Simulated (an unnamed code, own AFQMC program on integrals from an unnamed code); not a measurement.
# The nitrogen atom (quartet): quantum Monte Carlo beside coupled cluster, def2-TZVPP, part 2 of 2

unnamed code, Gaussian basis, and an in-house AFQMC program on its integrals; all values are calculated; def2-TZVPP, frozen cores.

**14. Phaseless AFQMC, CISD trial on UHF**

It reads the integrals that the CCSD(T) run on this determinant wrote.

On the command line:

```sh
$ afqmc ham --method phaseless --trial cisd --walkers 4000 --populations 20 --least-time 60 --time-step 0.005 --steps-per-block 50 --equilibration-blocks 28 --max-blocks 4000 --target-error 8e-05 --factor-cut 1e-05 --start spin_pure --seed 191 --release-times 0.24,0.5,1,1.5 --release-step 0.02 --release-every 3 --taylor-order 6
```

What it wrote:

```text
orbitals 30  electrons 4 1  factors 191 of 191
reference energy -54.40274682 Eh
CCSD correlation -0.11093173 Eh in 8 cycles, weight of the determinant in the CISD state 0.9640
energy of the start -54.513634 Eh
 block  time / (1/Eh)  mean weight  energy / Eh
     1     0.250  1.0003  -54.514239
     2     0.500  1.0000  -54.514968
     3     0.750  1.0000  -54.515438
     4     1.000  1.0001  -54.515735
     5     1.250  0.9999  -54.515816
     6     1.500  1.0001  -54.516262
     7     1.750  1.0000  -54.516285
     8     2.000  0.9999  -54.516182
     9     2.250  1.0000  -54.516299
    10     2.500  1.0000  -54.516404
    11     2.750  1.0001  -54.516459
    12     3.000  0.9999  -54.516308
    13     3.250  1.0004  -54.516371
    14     3.500  1.0002  -54.516234
    15     3.750  1.0001  -54.516144
    16     4.000  0.9997  -54.516160
    17     4.250  1.0003  -54.516286
    18     4.500  1.0000  -54.516178
    19     4.750  0.9999  -54.516170
    20     5.000  0.9999  -54.516302
    21     5.250  1.0000  -54.516360
    22     5.500  1.0001  -54.516362
    23     5.750  1.0000  -54.516162
    24     6.000  0.9998  -54.516347
    25     6.250  0.9999  -54.516151
    26     6.500  1.0002  -54.516223
    27     6.750  0.9999  -54.516230
    28     7.000  1.0001  -54.516320
    29     7.250  0.9998  -54.516420
    30     7.500  1.0001  -54.516355
    31     7.750  1.0000  -54.516272
    32     8.000  0.9999  -54.516060
    33     8.250  0.9998  -54.516334
    34     8.500  0.9999  -54.516298
    35     8.750  0.9995  -54.516093
    36     9.000  1.0000  -54.516170
    37     9.250  1.0002  -54.516037
    38     9.500  0.9998  -54.516086
    39     9.750  1.0001  -54.515970
    40    10.000  0.9999  -54.516099
    41    10.250  1.0002  -54.516280
    42    10.500  1.0002  -54.516203
    43    10.750  1.0001  -54.516226
    44    11.000  1.0001  -54.516278
    45    11.250  1.0000  -54.516322
    46    11.500  1.0000  -54.516486
    47    11.750  1.0002  -54.516461
    48    12.000  0.9998  -54.516262
    49    12.250  1.0000  -54.516243
    50    12.500  0.9999  -54.516305
    51    12.750  0.9998  -54.516594
    52    13.000  0.9998  -54.516342
    53    13.250  1.0003  -54.516241
    54    13.500  1.0002  -54.516199
    55    13.750  0.9997  -54.516158
    56    14.000  1.0000  -54.516271
    57    14.250  1.0000  -54.516318
    58    14.500  0.9998  -54.516346
    59    14.750  1.0002  -54.516304
    60    15.000  1.0002  -54.516362
    61    15.250  1.0000  -54.516289
    62    15.500  0.9998  -54.516187
    63    15.750  1.0000  -54.516158
    64    16.000  0.9998  -54.516164
    65    16.250  0.9999  -54.516173
    66    16.500  0.9999  -54.516069
    67    16.750  1.0000  -54.516279
    68    17.000  0.9998  -54.516295
    69    17.250  1.0000  -54.516605
    70    17.500  1.0001  -54.516213
    71    17.750  0.9998  -54.516414
    72    18.000  1.0002  -54.516520
    73    18.250  1.0001  -54.516252
    74    18.500  1.0001  -54.516300
    75    18.750  1.0002  -54.516357
    76    19.000  1.0000  -54.516400
    77    19.250  1.0001  -54.516279
    78    19.500  1.0001  -54.516253
error from the spread of 20 populations
released: time / (1/Eh)  energy / Eh  error  mean overlap
  0.24  -54.516297  0.000021  0.9995
  0.50  -54.516347  0.000016  0.9962
  1.00  -54.516321  0.000021  0.9955
  1.50  -54.516310  0.000018  0.9943
energy -54.516272 +/- 0.000028 Eh
```

Energy -1483.4633 ± 0.0008 eV. Caveats: constraint bias not in the error.

**15. Phaseless AFQMC, single-determinant trial on UHF**

It reads the integrals that the CCSD(T) run on this determinant wrote.

On the command line:

```sh
$ afqmc ham --method phaseless --trial hf --walkers 4000 --populations 20 --least-time 40 --time-step 0.005 --steps-per-block 20 --equilibration-blocks 112 --max-blocks 4000 --target-error 0.00042 --factor-cut 1e-05 --start spin_pure --seed 5128 --taylor-order 6
```

What it wrote:

```text
orbitals 30  electrons 4 1  factors 191 of 191
reference energy -54.40274682 Eh
CCSD correlation -0.11093173 Eh in 8 cycles, weight of the determinant in the CISD state 0.9640
energy of the start -54.402881 Eh
 block  time / (1/Eh)  mean weight  energy / Eh
     1     0.100  1.0007  -54.439153
     2     0.200  1.0010  -54.461196
     3     0.300  1.0008  -54.474115
     4     0.400  1.0009  -54.484206
     5     0.500  1.0006  -54.489926
     6     0.600  1.0005  -54.496314
     7     0.700  1.0005  -54.500958
     8     0.800  1.0006  -54.504033
     9     0.900  1.0001  -54.507397
    10     1.000  1.0002  -54.510168
    13     1.300  1.0001  -54.514241
    19     1.900  1.0001  -54.517381
    25     2.500  0.9998  -54.517483
    31     3.100  0.9999  -54.514233
    37     3.700  1.0001  -54.515218
    43     4.300  1.0000  -54.514079
    49     4.900  1.0000  -54.517054
    55     5.500  0.9999  -54.517227
    61     6.100  1.0003  -54.516489
    67     6.700  1.0000  -54.516560
    73     7.300  0.9995  -54.515242
    79     7.900  1.0001  -54.518179
    85     8.500  1.0000  -54.516437
    91     9.100  1.0003  -54.514265
    97     9.700  1.0001  -54.516014
   103    10.300  1.0002  -54.515831
   109    10.900  1.0000  -54.514739
   115    11.500  1.0001  -54.515470
   121    12.100  1.0000  -54.513455
   127    12.700  1.0000  -54.515352
   133    13.300  0.9999  -54.514242
   139    13.900  1.0003  -54.519276
   145    14.500  0.9997  -54.517329
   151    15.100  1.0003  -54.518018
   157    15.700  1.0002  -54.516793
   163    16.300  1.0001  -54.516737
   169    16.900  0.9999  -54.516747
   175    17.500  1.0001  -54.515596
   181    18.100  1.0003  -54.515246
   187    18.700  1.0000  -54.515981
   193    19.300  1.0002  -54.517544
   199    19.900  1.0002  -54.519673
   205    20.500  1.0001  -54.517812
   211    21.100  1.0002  -54.517367
   217    21.700  1.0001  -54.514902
   223    22.300  1.0000  -54.516795
   229    22.900  1.0001  -54.518891
   235    23.500  0.9999  -54.518230
   241    24.100  0.9997  -54.515226
error from the spread of 20 populations
energy -54.516489 +/- 0.000417 Eh
```

Hardware: 1 × NVIDIA H100 80GB HBM3 with 1 thread of AMD EPYC 7R13 (Zen 3), shared host.

Energy -1483.4692 ± 0.0113 eV. Caveats: constraint bias not in the error.

**16. Free-projection AFQMC, CISD trial on UHF**

It reads the integrals that the CCSD(T) run on this determinant wrote.

On the command line:

```sh
$ afqmc ham --method free --trial cisd --walkers 4000 --time-step 0.03 --max-blocks 4000 --target-error 0.00017 --factor-cut 1e-05 --seed 7612 --times 0,0.3,0.6,1.2,1.8,2.4,3.6,4.8,6 --taylor-order 8
```

What it wrote:

```text
orbitals 30  electrons 4 1  factors 191 of 191
reference energy -54.40274682 Eh
CCSD correlation -0.11093173 Eh in 8 cycles, weight of the determinant in the CISD state 0.9640
repeat  energy at the last time / Eh  error
    10  -54.516273  0.000054
    20  -54.516307  0.000032
    30  -54.516304  0.000026
time / (1/Eh)  energy / Eh  error  mean overlap
  0.00  -54.513680  0.000002  1.0374
  0.30  -54.515817  0.000011  1.0343
  0.60  -54.516166  0.000009  1.0339
  1.20  -54.516321  0.000011  1.0293
  1.80  -54.516341  0.000013  1.0265
  2.40  -54.516336  0.000015  1.0249
  3.60  -54.516331  0.000014  1.0238
  4.80  -54.516337  0.000025  1.0198
  6.00  -54.516303  0.000025  1.0106
energy -54.516303 +/- 0.000025 Eh
```

Hardware: 1 × NVIDIA H100 80GB HBM3 with 1 thread of AMD EPYC 7R13 (Zen 3), shared host.

Energy -1483.4642 ± 0.0007 eV. Caveats: remainder of the start not in the error.

**17. All levels side by side**

The full CI on restricted orbitals is not used as the yardstick for these unrestricted rows.

On the UHF determinant, counted from CCSDTQ (a yardstick, not exact):

```tsv
level	energy (eV)	from CCSDTQ (meV)	statistical error (meV)
HF	-1480.3742	+3090.6	
MP2	-1482.9556	+509.1	
CCSD	-1483.3928	+71.9	
CCSD(T)	-1483.4543	+10.4	
CCSDT(Q)	-1483.4646	+0.1	
CCSDTQ	-1483.4647	0.0	
Phaseless AFQMC, CISD trial, step 0.005, 4000 walkers	-1483.4633	+1.4	0.8
Phaseless AFQMC, single-determinant trial, step 0.005, 4000 walkers	-1483.4692	-4.5	11.3
Free-projection AFQMC, CISD trial, step 0.03, 4000 walkers	-1483.4642	+0.5	0.7
```

The functionals' totals stand on their own zeros and serve differences with other points: PBE -1483.895 eV; r2SCAN -1485.225 eV; PBE0 -1484.213 eV; B3LYP -1485.850 eV; wB97M-V -1485.541 eV; B2PLYP -1484.906 eV.

**18. What came out**

What follows sums up all 2 parts.

| quantity | value |
| --- | --- |
| CCSD(T) on UHF from CCSDTQ | +10.4 meV |
| Phaseless AFQMC, CISD trial on UHF from CCSDTQ | +1.4 ± 0.8 meV |
| Phaseless AFQMC, single-determinant trial on UHF from CCSDTQ | -4.5 ± 11.3 meV |
| Free-projection AFQMC, CISD trial on UHF from CCSDTQ | +0.5 ± 0.7 meV |

On UHF the phaseless walk with the CISD trial lies +1.4 meV from CCSDTQ, within three error bars. Free projection has no constraint; at the last time it gives +0.5 ± 0.7 meV, and from a start that isn't spin pure other spins can mix in. Error bars are statistical and leave out the constraint, the time step and what remains of the start.
